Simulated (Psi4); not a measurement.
# A workflow on SnH3OF (SMILES [OH][SnH2][F]), part 4 of 4

Psi4 1.11. The steps go on from the part before.

### 7 Outcome

The summary covers parts 1 to 4.

| quantity | value |
| --- | --- |
| run 1, B3LYP/def2-SVPD: total energy at the end | -391.14461 Eh |
| run 1, B3LYP/def2-SVPD: dipole moment | 2.71 D |
| run 1, B3LYP/def2-SVPD: HOMO energy | -8.76 eV |
| run 1, B3LYP/def2-SVPD: LUMO energy | -1.35 eV |
| run 1, B3LYP/def2-SVPD: HOMO–LUMO gap | 7.40 eV |
| doublet cation, run 2: total energy | -390.72764 Eh |
| doublet cation, run 2: HOMO energy (highest over α and β) | -15.45 eV |
| doublet cation, run 2: LUMO energy (lowest over α and β) | -13.88 eV |
| doublet cation, run 2: ⟨S²⟩ | 0.761 |
| doublet cation, run 3: total energy at the end | -390.74936 Eh |
| doublet cation, run 3: HOMO energy (highest over α and β) | -15.46 eV |
| doublet cation, run 3: LUMO energy (lowest over α and β) | -12.72 eV |
| doublet cation, run 3: ⟨S²⟩ | 0.754 |
| doublet anion, run 4: total energy | -391.12250 Eh |
| doublet anion, run 4: HOMO energy (highest over α and β) | 2.44 eV |
| doublet anion, run 4: LUMO energy (lowest over α and β) | 3.71 eV |
| doublet anion, run 4: ⟨S²⟩ | 0.752 |
| doublet anion, run 5: total energy at the end | -391.17502 Eh |
| doublet anion, run 5: HOMO energy (highest over α and β) | -0.32 eV |
| doublet anion, run 5: LUMO energy (lowest over α and β) | 1.90 eV |
| doublet anion, run 5: ⟨S²⟩ | 0.753 |
| adiabatic electron affinity (to the doublet anion, no zero-point term) | 0.827 eV |
| adiabatic ionisation energy (to the doublet cation, no zero-point term) | 10.755 eV |

What this shows: The adiabatic electron affinity (to the doublet anion, no zero-point term) is 0.83 eV (19.1 kcal/mol). The adiabatic ionisation energy (to the doublet cation, no zero-point term) is 10.76 eV (248 kcal/mol). The optimisation (run 1, B3LYP/def2-SVPD) took 6 steps and changed the energy by -0.052 eV. The optimisation (doublet cation, run 3) took 12 steps and changed the energy by -0.591 eV. The HOMO (doublet anion, run 4) lies at positive energy, 2.44 eV; only total energies tell whether the electron is bound. The optimisation (doublet anion, run 5) took 19 steps and changed the energy by -1.429 eV.

Time and hardware: 5 timed runs behind this (inputs of 6 atoms) took 15 s to 4.6 min of wall time each (median 56 s), on one thread of Intel Xeon Platinum 8259CL (Skylake/Cascade Lake). The hosts were shared with other jobs.
